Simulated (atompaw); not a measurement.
**A PAW (atompaw) potential for protactinium, from input to tests**

Do these settings give a usable potential? It is generated, then checked for scattering, ghosts and hardness.

Method: atompaw 4.2.0.5, PBE, scalar-relativistic.

### 1 The design

Typed settings, in words:

* element: protactinium (Pa, Z = 91)
* type: PAW
* frozen core: [Rn]
* valence charge: 5
* reference configuration: 5f2 6d1.5 7s1.5 7p0
* partial waves: 7s (bound): rc 3.00 bohr; 7s channel at 1.25 Ry: rc 3.00 bohr; 7p (bound, empty): rc 3.00 bohr; 7p channel at 2.25 Ry: rc 3.00 bohr; 6d (bound): rc 3.00 bohr; 6d channel at 0.75 Ry: rc 3.00 bohr; 5f (bound): rc 3.00 bohr; 5f channel at 1.95 Ry: rc 3.00 bohr
* local potential: troulliermartins scheme with l = 4 at 0.5 Ry, radius 2.40 bohr
* core correction: smooth core density matched at 2.35 bohr
* augmentation charge: gaussian compensation charge, radius 2.80 bohr; PAW radius 3.00 bohr; waves and projectors: custom rrkj gramschmidtortho

### 2 Generation

Contents of Pa.input:

```
Pa 91
GGA-PBE scalarrelativistic loggrid 2001 logderivrange -2 5 176
7 7 6 5 0 0
7 0 1.5
7 1 0
6 2 1.5
5 3 2
0 0 0
c
c
c
c
c
c
v
c
c
c
c
c
v
c
c
c
v
c
v
3
3.00 2.80 2.40 2.35
y
1.25
n
y
2.25
n
y
0.75
n
y
1.95
n
custom rrkj gramschmidtortho gaussian
4 0.5 troulliermartins
3.00
3.00
3.00
3.00
3.00
3.00
3.00
3.00
PWSCFOUT
UPFDX 0.0125d0 UPFXMIN -7.d0 UPFZMESH 91.d0
END
```

Started as:

```sh
atompaw < Pa.input > Pa.log
```

The output, the file Pa (summary file):

```text
 Completed calculations for Pa (AE)

 Exchange-correlation type: GGA, Perdew-Burke-Ernzerhof

 Radial integration grid is logarithmic 
 r0 =   7.6178356E-05 h =   6.9322304E-03   n =      2001 rmax =   8.0000000E+01

 Scalar relativistic calculation

 AEatom converged in  34 iterations
   nz     =  91.00
   delta  =       2.639959298087E-14

 All Electron Orbital energies:         
  n  l      occupancy      energy
  1  0      2.0000000E+00 -8.3093418E+03
  2  0      2.0000000E+00 -1.5470780E+03
  3  0      2.0000000E+00 -3.8906327E+02
  4  0      2.0000000E+00 -9.8369316E+01
  5  0      2.0000000E+00 -2.1626089E+01
  6  0      2.0000000E+00 -3.3243099E+00
  7  0      1.5000000E+00 -2.9336185E-01
  2  1      6.0000000E+00 -1.2891844E+03
  3  1      6.0000000E+00 -3.1730842E+02
  4  1      6.0000000E+00 -7.4932737E+01
  5  1      6.0000000E+00 -1.4442713E+01
  6  1      6.0000000E+00 -1.6167676E+00
  7  1      0.0000000E+00 -8.0470181E-02
  3  2      1.0000000E+01 -2.5422375E+02
  4  2      1.0000000E+01 -5.1053233E+01
  5  2      1.0000000E+01 -6.8120243E+00
  6  2      1.5000000E+00 -1.5636542E-01
  4  3      1.4000000E+01 -2.5611748E+01
  5  3      2.0000000E+00 -1.4272671E-01

 Total energy
   Total                    :   -54411.76013632324612

 ---
 Completed calculations for Pa (SC)

 Exchange-correlation type: GGA, Perdew-Burke-Ernzerhof

 Radial integration grid is logarithmic 
 r0 =   7.6178356E-05 h =   6.9322304E-03   n =      2001 rmax =   8.0000000E+01

 Scalar relativistic calculation

 SCatom converged in   4 iterations
   nz     =  91.00
   delta  =       7.631907005848E-15

 Valence Electron Orbital energies:         
  n  l      occupancy      energy
   7  0      1.5000000E+00 -2.9336184E-01
   7  1      0.0000000E+00 -8.0470177E-02
   6  2      1.5000000E+00 -1.5636542E-01
   5  3      2.0000000E+00 -1.4272671E-01

 Total energy
   Total                    :   -54411.76013631437672
   Valence                  :     -928.52117405437048

 PAW parameters: 
       lmax =            3
         rc =    3.0133648230640806     
        irc =         1528
   rc_shape =    2.8115423656297582     
    rc_vloc =    2.4138420384480308     
    rc_core =    2.3641589395233007     
   Vloc: Norm-conserving Troullier-Martins with l= 4;e=   5.0000E-01
   Projector type: RRKJ pseudization + Gram-Schmidt ortho.
   Gaussian compensation charge shape with gausstol =   1.0000E-04

 Number of basis functions     8
 No.   n  nodes  l      Energy         Cp coeff         Occ
  1    7    6    0   -0.2933618E+00  0.1000000E+01  0.1500000E+01
  2  999    7    0    0.1250000E+01  0.6330867E-01  0.0000000E+00
  3    7    5    1   -0.8047018E-01  0.1000000E+01  0.0000000E+00
  4  999    6    1    0.2250000E+01  0.9004044E+00  0.0000000E+00
  5    6    3    2   -0.1563654E+00  0.1000000E+01  0.1500000E+01
  6  999    4    2    0.7500000E+00  0.1117492E-01  0.0000000E+00
  7    5    1    3   -0.1427267E+00  0.1000000E+01  0.2000000E+01
  8  999    2    3    0.1950000E+01 -0.3215786E+00  0.0000000E+00

 Eigenvalues of overlap operator (in the basis of projectors):
    1        9.96769613E-03
    2        1.01928323E-01
    3        1.36981696E+00
    4        3.57405555E+00
    5        6.45732918E+00
    6        9.53664506E+00
    7        1.60514370E+01
    8        4.55252544E+03

 Orbital leakage outside PAW augmentation regions
   orb  is_core?  %out_of_sphere
   1 0    T           0.00
   2 0    T           0.00
   3 0    T           0.00
   4 0    T          -0.00
   5 0    T           0.00
   6 0    T           0.69
   7 0    F          80.32
   2 1    T           0.00
   3 1    T           0.00
   4 1    T           0.00
   5 1    T           0.00
   6 1    T           5.13
   7 1    F          95.98
   3 2    T           0.00
   4 2    T           0.00
   5 2    T           0.00
   6 2    F          52.77
   4 3    T           0.00
   5 3    F           7.15

 Summary of PAW energies
   Total valence energy     :   -928.52116360465095
   Smooth energy            :     22.52029337804798
   One center               :   -951.04145698269895
   Smooth kinetic           :      4.03097064044158
   Vloc energy              :     -0.35932580248826
   Smooth exch-corr         :     -9.07369850421231
   One-center xc            :   -916.30469012386618
```

Wall time 10 s (1 thread, shared host).

All-electron and pseudo partial waves u(r) = r·R(r), from the program's wave files:

| r (bohr) | 6d AE | 6d PS | 7s AE | 7s PS |
| --- | --- | --- | --- | --- |
| 0.115 | -0.0904 | 0.0003 | 0.0857 | -0.0131 |
| 0.231 | 0.1396 | 0.0028 | -0.1125 | -0.0255 |
| 0.346 | 0.1128 | 0.0091 | -0.0269 | -0.0361 |
| 0.462 | -0.0620 | 0.0210 | 0.1363 | -0.0445 |
| 0.577 | -0.2029 | 0.0394 | 0.1691 | -0.0498 |
| 0.692 | -0.2570 | 0.0650 | 0.0886 | -0.0515 |
| 0.808 | -0.2331 | 0.0981 | -0.0366 | -0.0491 |
| 0.923 | -0.1590 | 0.1377 | -0.1511 | -0.0423 |
| 1.038 | -0.0599 | 0.1828 | -0.2301 | -0.0308 |
| 1.154 | 0.0476 | 0.2325 | -0.2676 | -0.0145 |
| 1.269 | 0.1504 | 0.2841 | -0.2668 | 0.0064 |
| 1.385 | 0.2445 | 0.3364 | -0.2357 | 0.0319 |
| 1.500 | 0.3255 | 0.3866 | -0.1833 | 0.0614 |
| 1.615 | 0.3934 | 0.4333 | -0.1173 | 0.0945 |
| 1.731 | 0.4491 | 0.4754 | -0.0433 | 0.1310 |
| 1.846 | 0.4925 | 0.5109 | 0.0323 | 0.1697 |
| 1.962 | 0.5258 | 0.5396 | 0.1073 | 0.2103 |
| 2.077 | 0.5497 | 0.5610 | 0.1778 | 0.2515 |
| 2.192 | 0.5660 | 0.5754 | 0.2430 | 0.2928 |
| 2.308 | 0.5759 | 0.5835 | 0.3024 | 0.3336 |
| 2.423 | 0.5804 | 0.5862 | 0.3546 | 0.3725 |
| 2.538 | 0.5807 | 0.5845 | 0.4000 | 0.4091 |
| 2.654 | 0.5774 | 0.5795 | 0.4391 | 0.4430 |
| 2.769 | 0.5714 | 0.5722 | 0.4717 | 0.4729 |
| 2.885 | 0.5632 | 0.5633 | 0.4987 | 0.4988 |
| 3.000 | 0.5533 | 0.5533 | 0.5200 | 0.5200 |

### 3 Logarithmic derivatives

Taken from the files of the generation run. The phase is arctan(r·u′/u) with u = r·R, unwrapped, with energies in Ry. A pole is an energy at which the radial function vanishes at the test radius. The pseudo phase is shifted by a multiple of π to meet the all-electron one at the reference energy. Levels narrower than the energy grid can be missing from the poles. Where the grid stepped over a known ghost or core level, its pole and its step of π were put in at the level's energy. The last column is the largest difference on the grid between −1 and +1 Ry.

```tsv
channel	radius (bohr)	reference (Ry)	poles AE	poles PS	window around the reference with phases within 0.05 rad (Ry)	largest difference near zero (rad)
s	3.01	-0.29	2.67	-0.46, 2.72	above -0.5	3.132
p	3.01	-0.08	-1.34, 4.46	3.41	-1.0 to 0.9	0.042
d	3.01	-0.16	0.97	0.97	below 2.9	0.000
f	3.01	-0.14	0.01, 4.06	0.01, 4.13	the whole range	0.000
```

Phases (rad) along the scan:

| E (Ry) | s AE | s PS | d AE | d PS |
| --- | --- | --- | --- | --- |
| -2.00 | 1.318 | 4.440 | 1.303 | 1.302 |
| -1.52 | 1.260 | 4.388 | 1.246 | 1.245 |
| -1.04 | 1.167 | 4.298 | 1.130 | 1.130 |
| -0.56 | 0.973 | 4.103 | 0.769 | 0.769 |
| -0.08 | 0.407 | 0.410 | -0.725 | -0.726 |
| 0.40 | -0.725 | -0.720 | -1.379 | -1.379 |
| 0.88 | -1.217 | -1.216 | -1.551 | -1.551 |
| 1.36 | -1.394 | -1.394 | -1.641 | -1.641 |
| 1.84 | -1.483 | -1.482 | -1.715 | -1.716 |
| 2.32 | -1.539 | -1.537 | -1.801 | -1.807 |
| 2.80 | -1.581 | -1.577 | -1.943 | -1.974 |
| 3.28 | -1.617 | -1.610 | -2.304 | -2.523 |
| 3.76 | -1.652 | -1.641 | -3.465 | -3.982 |
| 4.24 | -1.692 | -1.674 | -4.237 | -4.442 |
| 4.72 | -1.743 | -1.714 | -4.461 | -4.591 |

### 4 Cutoff and ghost test in a Bessel basis

This step uses the generator's waves and projectors in a separate script. Basis: spherical Bessel functions vanishing at 20 bohr, q² up to the cutoff; potential fixed at the reference.

All-electron valence levels (Ry): 7s -0.2934, 7p -0.0805, 6d -0.1564, 5f -0.1427. The lowest levels of each channel (Ry) by cutoff; the last column sums, over occupied levels, occupation times the distance from the level at 400 Ry. A positive value at high cutoff is not a bound level.

| cutoff (Ry) | s #1 | s #2 | s #3 | p #1 | p #2 | d #1 | f #1 | Σ f·Δε (mRy) |
| --- | --- | --- | --- | --- | --- | --- | --- | --- |
| 8 | -7.1787 | -0.2933 | -0.0020 | -0.1153 | 0.0394 | -0.1531 | 0.0904 | 471.3 |
| 10 | -7.8192 | -0.2933 | -0.0020 | -0.4007 | -0.0299 | -0.1559 | -0.0712 | 143.8 |
| 12 | -8.3606 | -0.2933 | -0.0020 | -1.6892 | -0.0770 | -0.1563 | -0.1350 | 15.7 |
| 15 | -8.6938 | -0.2934 | -0.0021 | -2.7689 | -0.0802 | -0.1563 | -0.1424 | 0.8 |
| 18 | -8.8934 | -0.2934 | -0.0561 | -3.0964 | -0.0803 | -0.1563 | -0.1424 | 0.7 |
| 21 | -8.9306 | -0.2934 | -0.2543 | -3.2571 | -0.0803 | -0.1564 | -0.1426 | 0.3 |
| 400 | -8.9495 | -0.4551 | -0.2934 | -3.3694 | -0.0804 | -0.1564 | -0.1427 | 0.0 |

The sum stays within 10 mRy from 15 Ry and within 1 mRy from 15 Ry. The sum leaves out empty levels, which can need more. Ghost test: ghost states, bound below the all-electron valence or empty levels of the same l: s at -121.8 eV, p at -45.8 eV, s at -6.2 eV.

### 5 Summary of results

| quantity | value |
| --- | --- |
| cutoffs for 10 and 1 mRy, occupied levels | 15 Ry and 15 Ry |
| bound ghosts | s at -121.76 eV, p at -45.84 eV, s at -6.19 eV |
| largest phase difference near zero energy, channels read | 3.132 rad |
| lowest eigenvalue of the overlap (Bessel basis) | 0.022 (p) |
| share of valence orbitals outside the PAW sphere | 7s 80 %, 7p 96 %, 6d 53 %, 5f 7 % |
| UPF file | written |

**Reading.** It has a bound ghost (s, p), a state that the atom doesn't have, and that rules the file out. It counts as soft on the atom at that tolerance, with 15 Ry needed at the looser tolerance. The slowest occupied level is 5f: taken alone it needs 15 Ry to come within 1 mRy, against 10 Ry for 6d. Of the channels read, s scatters worst near zero energy, by up to 3.13 rad. A step near π is an extra or missing state, not a misfit of shape. The pseudo curves have a pole with no partner nearby in the atom's: s at -0.46 Ry. All of this concerns the isolated atom, not yet a solid.
